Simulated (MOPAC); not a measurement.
# CH5O2STa (SMILES [CH3][Ta]([OH])([OH])=[S]) at PM7

Aim: the adiabatic ionisation energy of CH5O2STa at PM7, from 2 runs. 

Program for the calculation: MOPAC 23.2.5.

2 further runs of the same task are left out: 1 that didn't finish, 1 set aside as unsound or not needed.

**1. The structure to begin with**

The species is CH5O2STa (10 atoms), meant as a singlet with charge 0. SMILES: `[CH3][Ta]([OH])([OH])=[S]`. All atoms were displaced at random from a relaxed shape. The run starts from this shape.

Bond lengths: C1–Ta2 2.143 Å, Ta2–O3 1.909 Å, Ta2–O4 1.928 Å, Ta2–S5 2.148 Å, C1–H6 1.088 Å, C1–H7 1.093 Å, C1–H8 1.100 Å, O3–H9 0.945 Å, O4–H10 0.933 Å. Some angles: C1–Ta2–O3 106.3°, C1–Ta2–O4 106.6°, C1–Ta2–S5 106.4°, O3–Ta2–O4 111.8°, O3–Ta2–S5 111.4°, O4–Ta2–S5 113.7°, Ta2–C1–H6 110.4°, Ta2–C1–H7 109.2°, Ta2–C1–H8 110.3°, Ta2–O3–H9 133.4°.

**2. A geometry optimisation at PM7**

mol.mop

```
PM7 CYCLES=300 SINGLET GRADIENTS DISP GNORM=0.05 BONDS EF AUX(PRECISION=6) T=10M THREADS=1
CH5O2STa

C -1.429149 1 -0.448519 1 -0.348629 1
Ta 0.510274 1 0.306975 1 0.161341 1
O 1.098595 1 -0.702557 1 1.670559 1
O 1.635046 1 0.018444 1 -1.377275 1
S 0.242414 1 2.378941 1 0.658880 1
H -2.116318 1 -0.321906 1 0.484753 1
H -1.813522 1 0.102468 1 -1.210710 1
H -1.368853 1 -1.517690 1 -0.598190 1
H 1.279500 1 -0.478482 1 2.570257 1
H 2.044458 1 0.633596 1 -1.946700 1
```

Started as:

```console
$ mopac mol.mop
```

mol.out:

```text
MOPAC v23.2.5
PM7 CALCULATION RESULTS
[...]
 *  GNORM      - EXIT WHEN GRADIENT NORM DROPS BELOW 0.050
[...]
           Empirical Formula: C H5 O2 Ta S  =    10 atoms
      MOLECULAR POINT GROUP   :   C1
[...]
 CYCLE:     1 TIME:   0.707 TIME LEFT:  9.99M  GRAD.:   196.448 HEAT: -154.9348
[...]
 CYCLE:    48 TIME:   0.004 TIME LEFT:  9.95M  GRAD.:     0.042 HEAT: -180.4141
[...]
     SCF FIELD WAS ACHIEVED
[...]
                              SUM =       -180.41411 KCAL/MOL = FINAL HEAT OF FORMATION
          TOTAL ENERGY            =      -1077.57917 EV
          ELECTRONIC ENERGY       =      -3091.59930 EV
          CORE-CORE REPULSION     =       2014.02013 EV
          COSMO AREA              =        139.58 SQUARE ANGSTROMS
          COSMO VOLUME            =        134.48 CUBIC ANGSTROMS
          GRADIENT NORM           =          0.04198          =       0.01328 PER ATOM
          IONIZATION POTENTIAL    =          8.329428 EV
          HOMO LUMO ENERGIES (EV) =         -8.329 -0.008
          NO. OF FILLED LEVELS    =         16
          MOLECULAR WEIGHT        =        262.0572         POINT GROUP:  Cs
[...]
                             CARTESIAN COORDINATES
   1    C       -1.253142155    -0.380092094    -0.305250262
   2   Ta        0.680753620     0.176225682     0.164579134
   3    O        0.739904576    -0.547550697     1.899235159
   4    O        1.337407055     0.323587389    -1.591401628
   5    S        0.197196820     2.375251538     0.630340631
   6    H       -1.888156146    -0.217678597     0.600970946
   7    H       -1.576643060     0.219429071    -1.192335690
   8    H       -1.137785769    -1.475850377    -0.552140164
   9    H        0.858053080    -0.852334145     2.779541856
  10    H        1.747954371     0.447568969    -2.426769863
           Empirical Formula: C H5 O2 Ta S  =    10 atoms
[...]
              NET ATOMIC CHARGES AND DIPOLE CONTRIBUTIONS
  ATOM NO.   TYPE          CHARGE      No. of ELECS.   s-Pop       p-Pop       d-Pop
    1          C          -0.469000        4.4690     1.04666     3.42234
    2         Ta           0.638899        4.3611     0.95922     0.01885     3.38303
    3          O          -0.669576        6.6696     1.70484     4.96473
    4          O          -0.669625        6.6696     1.70478     4.96485
    5          S          -0.217444        6.2174     1.90776     4.30397     0.00572
    6          H           0.224341        0.7757     0.77566
    7          H           0.224334        0.7757     0.77567
    8          H           0.221014        0.7790     0.77899
    9          H           0.358526        0.6415     0.64147
   10          H           0.358530        0.6415     0.64147
 DIPOLE           X         Y         Z       TOTAL
 POINT-CHG.    -2.429    -2.625    -1.071     3.733
 HYBRID         1.123    -1.220    -0.112     1.663
 SUM           -1.305    -3.846    -1.183     4.230
[...]
 * JOB ENDED NORMALLY *
[...]
```

It took 3.6 s on 1 thread of Arm Neoverse N1, shared host.

The path in brief:

| step | energy from the first frame kept (eV) | largest force (eV/Å) |
| --- | --- | --- |
| 0 | 0.0000 | 6.6326 |
| 2 | -0.5231 | 1.2836 |
| 4 | -0.6172 | 2.0131 |
| 6 | -0.8209 | 1.3309 |
| 8 | -0.9285 | 1.2320 |
| 10 | -0.9770 | 0.3336 |
| 12 | -1.0053 | 0.2657 |
| 14 | -1.0311 | 0.1956 |
| 16 | -1.0528 | 0.2359 |
| 18 | -1.0675 | 0.1697 |
| 20 | -1.0771 | 0.2465 |
| 22 | -1.0859 | 0.1223 |
| 24 | -1.0939 | 0.1201 |
| 26 | -1.0974 | 0.0959 |
| 28 | -1.1026 | 0.0625 |
| 30 | -1.1041 | 0.0353 |
| 32 | -1.1045 | 0.0256 |
| 34 | -1.1048 | 0.0118 |
| 36 | -1.1049 | 0.0046 |
| 38 | -1.1049 | 0.0050 |
| 40 | -1.1049 | 0.0052 |
| 42 | -1.1049 | 0.0031 |
| 44 | -1.1049 | 0.0011 |
| 46 | -1.1049 | 0.0011 |
| 47 | -1.1049 | 0.0010 |

After the run. Bond lengths: C1–Ta2 2.066 Å, Ta2–O3 1.881 Å, Ta2–O4 1.881 Å, Ta2–S5 2.299 Å, C1–H6 1.118 Å, C1–H7 1.118 Å, C1–H8 1.129 Å, O3–H9 0.939 Å, O4–H10 0.939 Å. Some angles: C1–Ta2–O3 97.8°, C1–Ta2–O4 97.8°, C1–Ta2–S5 96.1°, O3–Ta2–O4 151.7°, O3–Ta2–S5 100.8°, O4–Ta2–S5 100.8°, Ta2–C1–H6 107.9°, Ta2–C1–H7 107.9°, Ta2–C1–H8 102.4°, Ta2–O3–H9 173.5°.

**3. The doublet cation: a structure relaxation at PM7**

calc.mop

```
pm7 gnorm=0.05 uhf charge=1 cycles=300 disp aux(precision=6) threads=1
CH5O2STa optimise

C -1.253142 1 -0.380092 1 -0.305250 1
Ta 0.680754 1 0.176226 1 0.164579 1
O 0.739905 1 -0.547551 1 1.899235 1
O 1.337407 1 0.323587 1 -1.591402 1
S 0.197197 1 2.375252 1 0.630341 1
H -1.888156 1 -0.217679 1 0.600971 1
H -1.576643 1 0.219429 1 -1.192336 1
H -1.137786 1 -1.475850 1 -0.552140 1
H 0.858053 1 -0.852334 1 2.779542 1
H 1.747954 1 0.447569 1 -2.426770 1
```

Started as:

```console
$ mopac calc.mop
```

calc.out, shortened:

```text
MOPAC v23.2.5
PM7 CALCULATION RESULTS
[...]
 *  GNORM      - EXIT WHEN GRADIENT NORM DROPS BELOW 0.050
[...]
           Empirical Formula: C H5 O2 Ta S  =    10 atoms
      MOLECULAR POINT GROUP   :   Cs
[...]
 CYCLE:     1 TIME:   0.074 TIME LEFT:  2.00D  GRAD.:   102.326 HEAT:  2.754499
[...]
 CYCLE:    35 TIME:   0.008 TIME LEFT:  2.00D  GRAD.:     0.048 HEAT: -3.319121
[...]
     SCF FIELD WAS ACHIEVED
[...]
                              SUM =         -3.31912 KCAL/MOL = FINAL HEAT OF FORMATION
          TOTAL ENERGY            =      -1069.89983 EV
          ELECTRONIC ENERGY       =      -3089.99336 EV
          CORE-CORE REPULSION     =       2020.09353 EV
          COSMO AREA              =        140.42 SQUARE ANGSTROMS
          COSMO VOLUME            =        135.20 CUBIC ANGSTROMS
          GRADIENT NORM           =          0.04828          =       0.01527 PER ATOM
          IONIZATION POTENTIAL    =         13.356464 EV
          ALPHA SOMO LUMO (EV)    =        -13.587 -4.771
          BETA  SOMO LUMO (EV)    =        -13.356 -7.023
          NO. OF ALPHA ELECTRONS  =         16
          NO. OF BETA  ELECTRONS  =         15
          MOLECULAR WEIGHT        =        262.0572         POINT GROUP:  Cs
[...]
                             CARTESIAN COORDINATES
[...]
              NET ATOMIC CHARGES AND DIPOLE CONTRIBUTIONS
  ATOM NO.   TYPE          CHARGE      No. of ELECS.   s-Pop       p-Pop       d-Pop
    1          C          -0.458239        4.4582     1.06059     3.39765
    2         Ta           0.880166        4.1198     0.89835     0.02120     3.20029
    3          O          -0.614424        6.6144     1.71687     4.89756
    4          O          -0.614414        6.6144     1.71682     4.89759
    5          S           0.234169        5.7658     1.91624     3.84266     0.00693
    6          H           0.257049        0.7430     0.74295
    7          H           0.257019        0.7430     0.74298
    8          H           0.274262        0.7257     0.72574
    9          H           0.392202        0.6078     0.60780
   10          H           0.392210        0.6078     0.60779
 DIPOLE           X         Y         Z       TOTAL
 POINT-CHG.    -3.672    -0.226    -0.682     3.742
 HYBRID         0.989    -1.205    -0.131     1.564
 SUM           -2.683    -1.431    -0.813     3.148
[...]
                    (S**2)  =    0.754418
[...]
 * JOB ENDED NORMALLY *
[...]
```

Run time: 0.38 s. Hardware: 1 thread of Arm Neoverse N1, shared host.

Step by step:

| step | energy from the first frame kept (eV) | largest force (eV/Å) |
| --- | --- | --- |
| 0 | 0.0000 | 2.9926 |
| 2 | -0.2136 | 0.8850 |
| 4 | -0.2416 | 0.6482 |
| 6 | -0.2514 | 0.2342 |
| 8 | -0.2563 | 0.0886 |
| 10 | -0.2583 | 0.1154 |
| 12 | -0.2610 | 0.0714 |
| 14 | -0.2618 | 0.0542 |
| 16 | -0.2625 | 0.0249 |
| 18 | -0.2627 | 0.0336 |
| 20 | -0.2629 | 0.0169 |
| 22 | -0.2630 | 0.0136 |
| 24 | -0.2631 | 0.0163 |
| 26 | -0.2632 | 0.0140 |
| 28 | -0.2634 | 0.0078 |
| 30 | -0.2634 | 0.0034 |
| 32 | -0.2634 | 0.0025 |
| 34 | -0.2634 | 0.0010 |

After the run. Bond lengths: C1–Ta2 1.956 Å, Ta2–O3 1.854 Å, Ta2–O4 1.854 Å, Ta2–S5 2.413 Å, C1–H6 1.133 Å, C1–H7 1.133 Å, C1–H8 1.170 Å, O3–H9 0.961 Å, O4–H10 0.962 Å. Some angles: C1–Ta2–O3 99.4°, C1–Ta2–O4 99.4°, C1–Ta2–S5 97.5°, O3–Ta2–O4 156.4°, O3–Ta2–S5 95.7°, O4–Ta2–S5 95.7°, Ta2–C1–H6 112.5°, Ta2–C1–H7 112.4°, Ta2–C1–H8 99.3°, Ta2–O3–H9 172.7°.

**4. What came out**

At PM7:

| quantity | value |
| --- | --- |
| run 1, PM7: total energy at the end | -39.60030 Eh |
| run 1, PM7: dipole moment | 4.23 D |
| run 1, PM7: HOMO energy | -8.33 eV |
| run 1, PM7: LUMO energy | -0.01 eV |
| run 1, PM7: HOMO–LUMO gap | 8.32 eV |
| run 1, PM7: dispersion energy | -2.60 kJ/mol |
| run 1, PM7: heat of formation | -180.4 kcal/mol |
| doublet cation: total energy at the end | -39.31809 Eh |
| doublet cation: HOMO energy (over α and β) | -13.36 eV |
| doublet cation: LUMO energy (over α and β) | -7.02 eV |
| doublet cation: dispersion energy | -2.58 kJ/mol |
| doublet cation: heat of formation | -3.3 kcal/mol |
| doublet cation: ⟨S²⟩ | 0.754 |
| adiabatic ionisation energy (to the doublet cation, no zero-point term) | 7.680 eV |

The adiabatic ionisation energy (to the doublet cation, no zero-point term) is 7.68 eV (177 kcal/mol). The optimisation (run 1, PM7) took 47 steps and changed the energy by -1.105 eV. The optimisation (doublet cation) took 34 steps and changed the energy by -0.263 eV.
